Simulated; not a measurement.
**S on a two-dimensional sheet of Bi of the honeycomb type: a line through an energy map**

Method: DFT PBE+D3(BJ), scalar-relativistic, plane waves, PAW.

## 1. The system as given

The structure is trigonal, space group P3m1 (No. 156). The conventional cell has a = 4.279 Å, b = 4.279 Å, c = 18.747 Å, α = 90.00°, β = 90.00°, γ = 120.00°. Bi (site symmetry 3m) has 1 S at 2.69 Å and 3 Bi at 3.03 Å as nearest neighbours. Bi (site symmetry 3m) has 3 Bi at 3.03 Å as nearest neighbours. S (site symmetry 3m) has 1 Bi at 2.69 Å as nearest neighbours.

Structure file:

```
CELL_PARAMETERS angstrom
4.27902 0.00000 0.00000
-2.13951 3.70574 0.00000
0.00000 0.00000 18.74715
ATOMIC_POSITIONS crystal
Bi 0.33333 0.66667 0.30656
Bi 0.66667 0.33333 0.21337
S 0.33333 0.66667 0.45005
```

This is the start of the line's first point, built on a substrate relaxed beforehand with the same method.

## 2. The scan

Atoms count from 1 in the order of the input.

S is moved along a line over the surface and along the normal, above a rigid substrate.

- position of S3 along the long diagonal of the hexagonal surface cell, from above Bi1: 9 values from 0.00 to 6.59 Å, periodic
- height of S3 above the plane of Bi1: 8 values from 0.11 to 4.29 Å

Nothing else is relaxed. Points are written as (first, second).

## 3. The run at (0.00 Å, 2.69 Å)

A dipole layer in the vacuum cancels the field that periodic copies would set up if the slab's two faces differ.

File input.yaml:

```yaml
crystal:
  lattice:
    - [4.279019137, 0.0, 0.0]
    - [-2.1395095685, 3.705739276, 0.0]
    - [0.0, 0.0, 18.7471505502]
  atoms:
    - { symbol: Bi, position: [0.3333333333, 0.6666666667, 0.3065612843] }
    - { symbol: Bi, position: [0.6666666667, 0.3333333333, 0.2133657587] }
    - { symbol: S, position: [0.3333333333, 0.6666666667, 0.450049757], spin: 2.0 }
basis:
  ecutwfc: 420
kpoints:
  mp_grid: { grid: [6, 6, 1] }
hamiltonian:
  xc: pbe
  dispersion: d3bj
scf:
  occupations: { method: gaussian, width: 0.05 }
output:
  forces: true
  eigenvalues: true
  populations: true
  write_density: true
  write_potential: true
  elf: true
  volumetric_format: npy
magnetization:
  spin_polarized: true
efield:
  axis: 3
  dipole_correction: true
  ramp_width: 0.04
```

Run with:

```
> dft run input.yaml --threads 1 --pin off --max-ram 3072MiB --backend cpu --events-out ev --progress --plain --runs-dir out
```

Q: Estimate wall time and peak memory on 1 thread of Arm Neoverse V2, shared host.

About 15 s, with a peak of 0.46 GiB.
